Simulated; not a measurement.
# ScSiS3: what a guessed cell relaxes into

Aim: relax a trial structure of ScSiS3 and see where it ends.

Computed with an electronic-structure code (DFT PBE, scalar-relativistic, plane waves, PAW, unless a step's input says otherwise).

2 further runs of the same task are left out: 1 that didn't finish, 1 set aside as unsound or not needed.

## Step 1: The starting structure

It takes space group Pm-3m (No. 221, cubic). Conventional cell: a = 4.018 Å, b = 4.018 Å, c = 4.018 Å, α = 90.00°, β = 90.00°, γ = 90.00°. Sc (site symmetry m-3m) has 6 S at 2.01 Å as nearest neighbours. Around Si (site symmetry m-3m) lie 12 S at 2.84 Å. Around S (site symmetry 4/mmm) lie 2 Sc at 2.01 Å.

Structure file:

```xyz
5
Lattice="4.0180 0.0000 0.0000 0.0000 4.0180 0.0000 0.0000 0.0000 4.0180" Properties=species:S:1:pos:R:3 pbc="T T T"
Sc    0.0000    0.0000    0.0000
Si    2.0090    2.0090    2.0090
S     2.0090    0.0000    0.0000
S     0.0000    2.0090    0.0000
S     0.0000    0.0000    2.0090
```

Recipe of the guess: random cell by space group and Wyckoff sites (Pm-3m, No. 221). The dimensions are guesses.

## Step 2: The guess as it stands, on a coarse mesh

input.yaml

```yaml
crystal:
  lattice:
    - [4.01804568, 0.0, 0.0]
    - [0.0, 4.01804568, 0.0]
    - [0.0, 0.0, 4.01804568]
  atoms:
    - { symbol: Sc, position: [0.0, 0.0, 0.0] }
    - { symbol: Si, position: [0.5, 0.5, 0.5] }
    - { symbol: S, position: [0.5, 0.0, 0.0] }
    - { symbol: S, position: [0.0, 0.5, 0.0] }
    - { symbol: S, position: [0.0, 0.0, 0.5] }
basis:
  ecutwfc: 420
kpoints:
  mp_grid: { grid: [4, 4, 4] }
hamiltonian:
  xc: pbe
scf:
  occupations: { method: gaussian, width: 0.1 }
  lower_state_search: "off"
output:
  forces: true
  stress: true
  eigenvalues: true
```

The run is started by

```
$ dft run input.yaml --threads 1 --pin off --max-ram 2560MiB --backend cpu --events-out ev --progress --plain --runs-dir out
```

Output, cut to the lines that bear on the results:

```text
[...]
SCF converged after 6 iterations
Free energy (F): -5467.923587 eV
[...]
E sigma→0 (E₀):  -5467.922252 eV
Entropy (-TS):   -0.002670 eV (-0.534 meV/atom)
Fermi energy:    13.219978 eV
[...]
--- Forces (eV/Å), atoms counted from 1 ---
  atom   1  Sc    -0.00000000    -0.00000000    -0.00000000
  atom   2  Si    -0.00000000     0.00000000     0.00000000
  atom   3  S     -0.00000000    -0.00000000    -0.00000000
  atom   4  S      0.00000000    -0.00000000     0.00000000
  atom   5  S      0.00000000     0.00000000     0.00000000
[...]
--- Stress (GPa, compression-positive) ---
      102.027229       0.000000       0.000000
        0.000000     102.027229       0.000000
        0.000000       0.000000     102.027229
  P = ⅓ Tr σ = 102.0272 GPa (1020.272 kbar)
--- Band table (eV; the first three rows and the last of 10) ---
  k-point 0: bands = ["-33.7126", "-13.2241", "-13.2241", "-13.2241", "-2.9414", "0.4048", "0.4048", "7.5384", "7.5384", "7.5384", "7.7706", "11.4974", "11.4974", "11.4974", "13.2534", "13.2534", "13.2534", "14.2822", "14.2822", "14.2822", "16.4211", "16.4211"]
[...]
```

Run time: 1.4 s. Hardware: 1 thread of Intel Xeon Platinum 8259CL at 2.50GHz (Skylake/Cascade Lake), shared host; peak memory 0.37 GiB.

From the probe: pressure 102.0 GPa, largest force 0.00 eV/Å, gap on this mesh none (metal). A cheap, loose relaxation comes first.

## Step 3: Rough relaxation on the coarse mesh

input.yaml, as its differences from that of step 2:

```diff
@@ -24 +24,6 @@
   eigenvalues: true
+relax:
+  adjacent_minimum: "off"
+  f_tol: 0.04
+  max_steps: 70
+  cell: { stress_tol: 0.4 }
```

The run is started by

```
$ dft run input.yaml --threads 1 --pin off --max-ram 2560MiB --backend cpu --events-out ev --progress --plain --runs-dir out
```

Output:

```text
Warning: RAYON_NUM_THREADS=1 ignored (pool sized by the plan → 1); use --threads N
Engine: dft, x86_64-unknown-linux-gnu
Pseudopotentials: kind: paw
Pseudopotential: Sc, paw, valence charge 11, recommended cutoff 420 eV (normal), Sc.paw
Pseudopotential: Si, paw, valence charge 4, recommended cutoff 420 eV (normal), Si.paw
Pseudopotential: S, paw, valence charge 6, recommended cutoff 420 eV (normal), S.paw
Functional definition: PBE
  parameter kappa = 0.804
  parameter beta = 0.06672455060314922
  exchange = pbe_x(kappa = kappa, mu = beta*pi^2/3)
  correlation = pbe_c(beta = beta)
Crystal: 5 atoms, lattice volume = 64.870 Å³
Basis set: ecut = 420 eV, 1309 PW (Γ), exchange–correlation on 54×54×54 points (8 copies of the dense FFT grid, shifted against one another)
Bands: 22, of which v1, the nominal top of the filled ones, is band 17 counted from 1 (16 counted from 0)
Symmetry: 48 space group operations
Space group: Pm-3m (ITA 221), of the structure as read, at distance tolerance 4.0e-5 Å
k-points: 10 of 64
Non-local potential: Sc, projectors of the file, l = 0: 3, l = 1: 2, l = 2: 3, l = 3: 1
Non-local potential: Si, projectors of the file, l = 0: 2, l = 1: 2, l = 2: 2
Non-local potential: S, projectors of the file, l = 0: 2, l = 1: 2, l = 2: 2
PAW form: soft (Blöchl's): semilocal exchange-correlation on the pseudo side does not see the compensation charge
PAW one-centre angular grid: Sc, 590 points (default); XC on 64 Gauss nodes
PAW one-centre angular grid: Si, 110 points (default); XC on 64 Gauss nodes
PAW one-centre angular grid: S, 110 points (default); XC on 64 Gauss nodes
Initial density: superposition of atomic densities (neutral atoms: chi_scale 0, normalization atom), corrected by the library's trained network
Initial wavefunctions: pseudopotential atomic-orbital guess
Functional: x = pbe(κ = 0.804, μ = 0.2195149727645171), c = pbe(β = 0.06672455060314922)
SCF iter   1: F=—  HF=-5467.965269 eV  |F-HF|=—  |Δ(HF+E_count)|=         —  Δρ=1.18e-2  dr2=1.44e-1  ethr=1.77e-3  ⟨swp⟩=6.2  Hψ=1079  notcnv=0
preconditioner: auto → Resta (q_TF=auto, 2.438 Å⁻¹)  ε∞=7.4  [insulator: Δε(μ)=0.667 eV  Ē_g=9.080 eV  σ=0.100 eV  W_gap=0.87  n_scr=18 (ndim 8)  ℏωp=23.1 eV  f_vac=0.000  D(μ)=0.83/eV (n_scr^D=0)  ε∞_Penn≈7.4]
SCF iter   2: F=—  HF=-5467.924536 eV  |F-HF|=—  |Δ(HF+E_count)|=   4.07e-2  Δρ=4.04e-3  dr2=8.36e-3  ethr=4.36e-4  ⟨swp⟩=2.4  Hψ=418  notcnv=0  defer=8
SCF iter   3: F=—  HF=-5467.923357 eV  |F-HF|=—  |Δ(HF+E_count)|=   1.18e-3  Δρ=1.57e-3  dr2=1.06e-3  ethr=2.53e-5  ⟨swp⟩=2.6  Hψ=326  notcnv=0  defer=8
SCF iter   4: F=—  HF=-5467.923397 eV  |F-HF|=—  |Δ(HF+E_count)|=   3.97e-5  Δρ=1.81e-4  dr2=1.79e-5  ethr=3.22e-6  ⟨swp⟩=2.4  Hψ=369  notcnv=0  defer=8
SCF iter   5: F=—  HF=-5467.923587 eV  |F-HF|=—  |Δ(HF+E_count)|=   1.90e-4  Δρ=3.18e-5  dr2=4.49e-7  ethr=5.42e-8  ⟨swp⟩=2.1  Hψ=337  notcnv=0  defer=8
SCF iter   6: F=-5467.923587 eV  HF=-5467.923587 eV  |F-HF|=1.21e-8  |Δ(HF+E_count)|=   5.59e-8  Δρ=4.62e-6  dr2=2.45e-8  ethr=3.03e-10  ⟨swp⟩=8.7  Hψ=1087  notcnv=0
SCF 1 converged in 6 iterations: F = -5467.923587 eV  dr2 = 2.45e-8
relax step   1: F+E_penalty+E_count = -5467.92358678 eV  Δ(F+E_penalty+E_count) = +0.000e0 eV  max|allowed force component| = 2.301e-30 eV/Å  Δτ_max = 0.0000 Å  P = +102.027 GPa  Ω = 64.870 Å³  (6 SCF iters, dr2 threshold 1.00e-7 eV, accepted)
Crystal: 5 atoms, lattice volume = 74.827 Å³
Basis set: ecut = 420 eV, 1419 PW (Γ), exchange–correlation on 54×54×54 points (8 copies of the dense FFT grid, shifted against one another)
Initial density: handed on by an earlier stage of this run
Initial wavefunctions: those handed on with the density
iter 1 solved again at ethr=2.67e-3 eV; its pass at ethr=3.10e-3 eV (dr2=8.82e-1 eV) is discarded
SCF iter   1: F=—  HF=-5473.125111 eV  |F-HF|=—  |Δ(HF+E_count)|=         —  Δρ=2.15e-2  dr2=9.01e-1  ethr=2.67e-3  ⟨swp⟩=1.0  Hψ=1322  notcnv=0
preconditioner: auto → Resta (q_TF=auto, 2.380 Å⁻¹)  ε∞=7.4  [insulator: Δε(μ)=0.325 eV  Ē_g=8.513 eV  σ=0.100 eV  W_gap=0.85  n_scr=18 (ndim 8)  ℏωp=21.5 eV  f_vac=0.000  D(μ)=1.45/eV (n_scr^D=6)  ε∞_Penn≈7.4]
SCF iter   2: F=—  HF=-5472.907593 eV  |F-HF|=—  |Δ(HF+E_count)|=   2.18e-1  Δρ=7.23e-3  dr2=1.18e-1  ethr=2.67e-3  ⟨swp⟩=2.3  Hψ=385  notcnv=0
SCF iter   3: F=—  HF=-5472.876253 eV  |F-HF|=—  |Δ(HF+E_count)|=   3.13e-2  Δρ=2.25e-3  dr2=4.34e-3  ethr=3.59e-4  ⟨swp⟩=2.4  Hψ=401  notcnv=0  defer=11
SCF iter   4: F=—  HF=-5472.875965 eV  |F-HF|=—  |Δ(HF+E_count)|=   2.87e-4  Δρ=6.01e-4  dr2=3.65e-4  ethr=1.31e-5  ⟨swp⟩=2.7  Hψ=374  notcnv=0  defer=11
SCF iter   5: F=—  HF=-5472.875945 eV  |F-HF|=—  |Δ(HF+E_count)|=   1.99e-5  Δρ=1.84e-4  dr2=3.09e-5  ethr=1.11e-6  ⟨swp⟩=2.4  Hψ=316  notcnv=0  defer=12
SCF iter   6: F=—  HF=-5472.875961 eV  |F-HF|=—  |Δ(HF+E_count)|=   1.57e-5  Δρ=2.85e-5  dr2=6.21e-7  ethr=9.35e-8  ⟨swp⟩=2.1  Hψ=296  notcnv=0  defer=12
SCF iter   7: F=-5472.875962 eV  HF=-5472.875962 eV  |F-HF|=3.79e-9  |Δ(HF+E_count)|=   4.92e-7  Δρ=4.96e-6  dr2=2.09e-8  ethr=1.52e-9  ⟨swp⟩=8.7  Hψ=1008  notcnv=0
SCF 2 converged in 7 iterations: F = -5472.875962 eV  dr2 = 2.09e-8
relax step   2: F+E_penalty+E_count = -5472.87596159 eV  Δ(F+E_penalty+E_count) = -4.952e0 eV  max|allowed force component| = 5.276e-31 eV/Å  Δτ_max = 0.0000 Å  P = +60.658 GPa  Ω = 74.827 Å³  energy of the carried Pulay correction = -2.079e-3 eV  (7 SCF iters, dr2 threshold 5.00e-7 eV, accepted)
Crystal: 5 atoms, lattice volume = 85.755 Å³
Basis set: ecut = 420 eV, 1743 PW (Γ), exchange–correlation on 54×54×54 points (8 copies of the dense FFT grid, shifted against one another)
iter 1 solved again at ethr=2.06e-3 eV; its pass at ethr=3.10e-3 eV (dr2=6.79e-1 eV) is discarded
SCF iter   1: F=—  HF=-5476.150870 eV  |F-HF|=—  |Δ(HF+E_count)|=         —  Δρ=1.68e-2  dr2=6.96e-1  ethr=2.06e-3  ⟨swp⟩=1.0  Hψ=1325  notcnv=0
preconditioner: auto → Resta (q_TF=auto, 2.327 Å⁻¹)  ε∞=7.3  [insulator: Δε(μ)=0.179 eV  Ē_g=7.970 eV  σ=0.100 eV  W_gap=0.74  n_scr=18 (ndim 8)  ℏωp=20.0 eV  f_vac=0.000  D(μ)=2.12/eV (n_scr^D=18)  ε∞_Penn≈7.3]
SCF iter   2: F=—  HF=-5476.015083 eV  |F-HF|=—  |Δ(HF+E_count)|=   1.36e-1  Δρ=7.33e-3  dr2=1.63e-1  ethr=2.06e-3  ⟨swp⟩=2.4  Hψ=325  notcnv=0
SCF iter   3: F=—  HF=-5475.977004 eV  |F-HF|=—  |Δ(HF+E_count)|=   3.81e-2  Δρ=2.15e-3  dr2=8.39e-3  ethr=4.94e-4  ⟨swp⟩=2.0  Hψ=367  notcnv=0  defer=6
SCF iter   4: F=—  HF=-5475.975817 eV  |F-HF|=—  |Δ(HF+E_count)|=   1.19e-3  Δρ=4.16e-4  dr2=3.11e-4  ethr=2.54e-5  ⟨swp⟩=2.4  Hψ=354  notcnv=0  defer=6
SCF iter   5: F=—  HF=-5475.975817 eV  |F-HF|=—  |Δ(HF+E_count)|=   1.42e-7  Δρ=1.27e-4  dr2=2.43e-5  ethr=9.44e-7  ⟨swp⟩=2.3  Hψ=293  notcnv=0  defer=6
SCF iter   6: F=-5475.975819 eV  HF=-5475.975819 eV  |F-HF|=1.10e-8  |Δ(HF+E_count)|=   1.93e-6  Δρ=1.66e-5  dr2=2.37e-7  ethr=1.52e-9  ⟨swp⟩=6.4  Hψ=1154  notcnv=0
SCF 3 converged in 6 iterations: F = -5475.975819 eV  dr2 = 2.37e-7
relax step   3: F+E_penalty+E_count = -5475.97581877 eV  Δ(F+E_penalty+E_count) = -3.100e0 eV  max|allowed force component| = 1.225e-29 eV/Å  Δτ_max = 0.0000 Å  P = +32.871 GPa  Ω = 85.755 Å³  energy of the carried Pulay correction = -4.047e-3 eV  (6 SCF iters, dr2 threshold 5.00e-7 eV, accepted)
[... 11 lines left out ...]
relax step   4: F+E_penalty+E_count = -5477.69442407 eV  Δ(F+E_penalty+E_count) = -1.719e0 eV  max|allowed force component| = 1.512e-30 eV/Å  Δτ_max = 0.0000 Å  P = +14.738 GPa  Ω = 97.697 Å³  energy of the carried Pulay correction = -5.902e-3 eV  (6 SCF iters, dr2 threshold 5.00e-7 eV, accepted)
[... 13 lines left out ...]
relax step   5: F+E_penalty+E_count = -5478.36132903 eV  Δ(F+E_penalty+E_count) = -6.669e-1 eV  max|allowed force component| = 3.439e-31 eV/Å  Δτ_max = 0.0000 Å  P = +2.349 GPa  Ω = 111.048 Å³  energy of the carried Pulay correction = -7.687e-3 eV  (7 SCF iters, dr2 threshold 5.00e-7 eV, accepted)
[... 12 lines left out ...]
relax step   6: F+E_penalty+E_count = -5478.38538495 eV  Δ(F+E_penalty+E_count) = -2.406e-2 eV  max|allowed force component| = 1.574e-30 eV/Å  Δτ_max = 0.0000 Å  P = +0.338 GPa  Ω = 113.998 Å³  energy of the carried Pulay correction = -8.048e-3 eV  (6 SCF iters, dr2 threshold 5.00e-7 eV, accepted)
[... 11 lines left out ...]
relax step   7: F+E_penalty+E_count = -5478.49647055 eV  Δ(F+E_penalty+E_count) = -1.111e-1 eV  max|allowed force component| = 9.641e-31 eV/Å  Δτ_max = 0.0000 Å  P = +1.616 GPa  Ω = 113.998 Å³  stress off target by 1.62e0 GPa  SCF on the basis re-selected at this cell (its energy is not comparable with the rows above)  (6 SCF iters)
[... 13 lines left out ...]
relax step   8: F+E_penalty+E_count = -5478.51073240 eV  Δ(F+E_penalty+E_count) = -1.426e-2 eV  max|allowed force component| = 5.884e-31 eV/Å  Δτ_max = 0.0000 Å  P = +0.228 GPa  Ω = 116.539 Å³  energy of the carried Pulay correction = -1.626e-4 eV  (6 SCF iters, dr2 threshold 5.00e-7 eV, accepted)
iter 1 solved again at ethr=4.49e-8 eV; its pass at ethr=3.10e-3 eV (dr2=1.48e-5 eV) is discarded
SCF iter   1: F=—  HF=-5478.510709 eV  |F-HF|=—  |Δ(HF+E_count)|=         —  Δρ=1.74e-5  dr2=5.05e-8  ethr=4.49e-8  ⟨swp⟩=3.3  Hψ=1636  notcnv=0
preconditioner: auto → Resta (q_TF=auto, 2.211 Å⁻¹)  ε∞=7.5  [insulator: Δε(μ)=0.141 eV  Ē_g=6.770 eV  σ=0.100 eV  W_gap=0.51  n_scr=18 (ndim 8)  ℏωp=17.2 eV  f_vac=0.000  D(μ)=4.91/eV (n_scr^D=32)  ε∞_Penn≈7.5]
SCF iter   2: F=—  HF=-5478.510858 eV  |F-HF|=—  |Δ(HF+E_count)|=   1.49e-4  Δρ=9.20e-6  dr2=2.06e-8  ethr=1.53e-10  ⟨swp⟩=2.0  Hψ=384  notcnv=0
SCF iter   3: F=—  HF=-5478.510858 eV  |F-HF|=—  |Δ(HF+E_count)|=   3.06e-7  Δρ=3.44e-6  dr2=3.73e-9  ethr=6.24e-11  ⟨swp⟩=2.4  Hψ=325  notcnv=0
iter 4 did not close the SCF: its close was put off for the readings that it lacked (scf_convergence_deferred on its scf_iter line)
SCF iter   4: F=-5478.510858 eV  HF=-5478.510858 eV  |F-HF|=3.81e-10  |Δ(HF+E_count)|=   4.30e-8  Δρ=4.05e-7  dr2=2.88e-10  ethr=1.13e-11  ⟨swp⟩=2.5  Hψ=377  notcnv=0
iter 5 did not close the SCF: its close was put off for the readings that it lacked (scf_convergence_deferred on its scf_iter line)
SCF iter   5: F=-5478.510858 eV  HF=-5478.510858 eV  |F-HF|=1.09e-11  |Δ(HF+E_count)|=  4.63e-10  Δρ=1.12e-7  dr2=1.29e-11  ethr=1.00e-12  ⟨swp⟩=2.1  Hψ=309  notcnv=0
SCF iter   6: F=-5478.510858 eV  HF=-5478.510858 eV  |F-HF|=0.00e0  |Δ(HF+E_count)|=  1.55e-11  Δρ=2.05e-8  dr2=5.82e-13  ethr=1.00e-12  ⟨swp⟩=1.5  Hψ=490  notcnv=0
SCF 9 converged in 6 iterations: F = -5478.510858 eV  dr2 = 5.82e-13
relax step   9: F+E_penalty+E_count = -5478.51085843 eV  Δ(F+E_penalty+E_count) = -1.260e-4 eV  max|allowed force component| = 1.525e-30 eV/Å  Δτ_max = 0.0000 Å  P = +0.226 GPa  Ω = 116.539 Å³  stress off target by 2.26e-1 GPa  SCF on the basis re-selected at this cell (its energy is not comparable with the rows above)  (6 SCF iters)
basis re-selected at this cell: Δ(F+E_penalty+E_count) = -1.260e-4 eV, ΔP = -0.002 GPa vs the last step (what re-selecting the basis moved, of the pressure what is left beyond the Pulay correction that the steps carried, after the strain that the cell walked since its last selection, with what the two solves' SCF thresholds leave and, on support functions, any second-order correction that the steps lacked; it is no measure of the basis error at this ecutwfc). This SCF's stress stands 2.26e-1 GPa from its target on what of the cell is left free (relax.cell.stress_tol is 4.00e-1 GPa) and its largest allowed force component is 1.53e-30 eV/Å (relax.f_tol is 4.00e-2 eV/Å): within both
SCF converged after 6 iterations
Free energy (F): -5478.510858 eV
Harris-Foulkes:  -5478.510858 eV  (|F-HF|=0.00e0)
Internal energy: -5478.486308 eV  (E = F + TS)
E sigma→0 (E₀):  -5478.498583 eV
Entropy (-TS):   -0.024551 eV (-4.910 meV/atom)
Fermi energy:    4.841090 eV
--- Per-component energies (eV) ---
  E_band       = -209.911290
  E_kinetic    = 613.150548
  E_local      = -1700.762594  (includes V_loc(G=0)·N_el)
  E_nonlocal   = 192.145929
  E_hartree    = 624.570603
  E_xc         = -447.277571
  E_vxc        = -433.112803  (∫ρ·V_xc dr)
  E_paw        = -3266.551104  (= ΣΔE_a)
  E_vpaw       = -130.473627  (= ΣTr[D̂ρ^β])
  E_aug_tail   = 0.000024  (compensation charges beyond the density's cutoff)
  E_ewald      = -1493.762142
  E_smearing   = -0.024551  (= −TS)
  E_closure    = -0.000000  (closes the sum)
  Σ components = -5478.510858   (vs F -5478.510858, Δ=0.00e0)
--- Forces (eV/Å), atoms counted from 1 ---
  atom   1  Sc     0.00000000    -0.00000000    -0.00000000
  atom   2  Si     0.00000000    -0.00000000     0.00000000
  atom   3  S      0.00000000    -0.00000000    -0.00000000
  atom   4  S     -0.00000000     0.00000000     0.00000000
  atom   5  S      0.00000000     0.00000000     0.00000000
  max |Σ_I F_I| component: 1.58e-30 eV/Å
--- Stress (GPa, compression-positive) ---
        0.226491       0.000000      -0.000000
        0.000000       0.226491      -0.000000
       -0.000000      -0.000000       0.226491
  P = ⅓ Tr σ = 0.2265 GPa (2.265 kbar)
--- Band table (eV; the first three rows and the last of 10) ---
  k-point 0: bands = ["-43.3135", "-22.0135", "-22.0135", "-22.0135", "-7.5540", "-6.1420", "-6.1420", "-1.4134", "1.7132", "1.7132", "1.7132", "4.2928", "4.2928", "4.2928", "4.6753", "4.6753", "4.6753", "7.0989", "7.0989", "7.0989", "7.3505", "7.3505"]
  k-point 1: bands = ["-43.3134", "-22.0214", "-22.0133", "-22.0133", "-7.3485", "-6.2148", "-6.1282", "-1.6295", "1.9422", "1.9422", "1.9841", "3.6492", "3.6492", "3.9768", "4.0104", "4.6654", "4.6654", "6.3780", "6.9095", "6.9095", "7.1563", "8.0863"]
  k-point 2: bands = ["-43.3133", "-22.0293", "-22.0131", "-22.0131", "-7.0645", "-6.3717", "-6.1142", "-1.7731", "1.8906", "2.5213", "2.5213", "2.7264", "2.7264", "3.7656", "4.0689", "4.8059", "4.8059", "5.3550", "6.4931", "6.4931", "7.2165", "8.8355"]
  k-point 9: bands = ["-43.3128", "-22.0284", "-22.0284", "-22.0284", "-6.2041", "-6.2041", "-6.2041", "-1.6600", "0.5612", "1.0246", "1.0246", "1.0246", "2.5362", "2.5362", "5.5145", "5.5145", "5.5145", "7.0246", "7.0246", "7.0246", "9.8391", "9.8391"]
--- Relaxed structure (7 steps of the walk, 7 accepted, 2 SCFs on fresh bases) ---
  F+E_penalty+E_count = -5478.51085843 eV   max|allowed force component| = 1.525e-30 eV/Å   (the final SCF, on the basis selected at the relaxed cell)
  cell:  # Å, volume = 116.5388 Å³
    - [4.884537865934261, -6.677058684798769e-33, -2.3111159332646827e-33]
    - [-4.6227334107857164e-33, 4.884537865934261, -2.5679065925163143e-34]
    - [-3.3382785702712086e-33, -2.5679065925163143e-34, 4.884537865934261]
  atoms:
    - { symbol: Sc, position: [-6.740438511079059e-37, -5.117740351164331e-37, 3.7463513474140606e-49] }
    - { symbol: Si, position: [0.5, 0.5, 0.5] }
    - { symbol: S, position: [0.5, -2.9333389818625975e-37, 4.368802739026611e-37] }
    - { symbol: S, position: [1.057874377526319e-36, 0.5, -6.241146769941643e-38] }
    - { symbol: S, position: [1.057874377511095e-36, -1.291917381413283e-36, 0.5] }
```

Run time: 24 s. Hardware: 1 thread of Intel Xeon Platinum 8259CL at 2.50GHz (Skylake/Cascade Lake), shared host; peak memory 0.44 GiB.

Relaxation path:

```
step  energy from step 1 (eV/cell)  largest force component (eV/Å)  pressure (GPa)  volume (Å³)
   1                        0.0000                          0.0000          102.03        64.87
   2                       -4.9524                          0.0000           60.66        74.83
   3                       -8.0522                          0.0000           32.87        85.75
   4                       -9.7708                          0.0000           14.74        97.70
   5                      -10.4377                          0.0000            2.35       111.05
   6                      -10.4618                          0.0000            0.34       114.00
   7                      -10.5729                          0.0000            1.62       114.00
   8                      -10.5871                          0.0000            0.23       116.54
   9                      -10.5873                          0.0000            0.23       116.54
```

Step 1 is the start. Steps 7, 9 each repeat the geometry before them on a plane-wave basis chosen anew, so the energy can jump there without any move.

|  | before | after | change |
| --- | --- | --- | --- |
| a (Å) | 4.018 | 4.885 | +21.6 % |
| b (Å) | 4.018 | 4.885 | +21.6 % |
| c (Å) | 4.018 | 4.885 | +21.6 % |
| volume (Å³/atom) | 12.97 | 23.31 | +79.6 % |
| shortest distance (Å) | 2.009 | 2.442 | +21.6 % |
| space group (0.01 Å) | Pm-3m | Pm-3m | same |

Forces and stress were held to the start's 48 operations: a distortion of lower symmetry was not tested.

## Step 4: Spin check on a coarse mesh

input.yaml

```yaml
crystal:
  lattice:
    - [4.8845378659, 0.0, 0.0]
    - [0.0, 4.8845378659, 0.0]
    - [0.0, 0.0, 4.8845378659]
  atoms:
    - { symbol: Sc, position: [0.0, 0.0, 0.0], spin: 1.0 }
    - { symbol: Si, position: [0.5, 0.5, 0.5] }
    - { symbol: S, position: [0.5, 0.0, 0.0] }
    - { symbol: S, position: [0.0, 0.5, 0.0] }
    - { symbol: S, position: [0.0, 0.0, 0.5] }
basis:
  ecutwfc: 420
kpoints:
  mp_grid: { grid: [4, 4, 4] }
hamiltonian:
  xc: pbe
scf:
  occupations: { method: gaussian, width: 0.1 }
  lower_state_search: "off"
output:
  forces: true
  stress: true
  eigenvalues: true
  populations: true
magnetization:
  spin_polarized: true
```

The run is started by

```
$ dft run input.yaml --threads 1 --pin off --max-ram 2560MiB --backend cpu --events-out ev --progress --plain --runs-dir out
```

Output, cut to the lines that bear on the results:

```text
[...]
SCF converged after 18 iterations
Magnetization: 0.0001 μB (16.5001 up, 16.4999 down)
Absolute magnetization: 0.0002 μB (∫|ρ↑−ρ↓|, with the PAW one-centre terms)
Spin contamination: 0.0000 ħ² per cell (⟨S²⟩ above its minimum at these occupations)
[...]
        0.000000       0.226490       0.000000
        0.000000       0.000000       0.226490
  P = ⅓ Tr σ = 0.2265 GPa (2.265 kbar)
--- Band table (eV; the first three rows and the last of 20) ---
[... band rows left out ...]
[...]
--- Löwdin populations: 5 sites ---
  site symbol       q [e]    m [muB]
     0     Sc     10.3623    -0.0000
     1     Si      3.4292    -0.0000
     2      S      6.3583     0.0001
     3      S      6.3583     0.0001
     4      S      6.3583     0.0001
  spilling = 0.004045 (of n_electrons = 33.000000)
```

It took 9.5 s on 1 thread of Intel Xeon Platinum 8259CL at 2.50GHz (Skylake/Cascade Lake), shared host; peak memory 0.45 GiB.

Site by site:

| atom | Löwdin electrons |
| --- | --- |
| Sc1 | 10.36 |
| Si2 | 3.43 |
| S3 | 6.36 |
| S4 | 6.36 |
| S5 | 6.36 |

The same cell is solved with trial moments on Sc. The largest site moment that stays is 0.00 μB and the cell's total 0.00 μB. The workflow keeps spin only above 0.25 μB on a site, so the next run goes without spin.

[end of part 1 of 4]
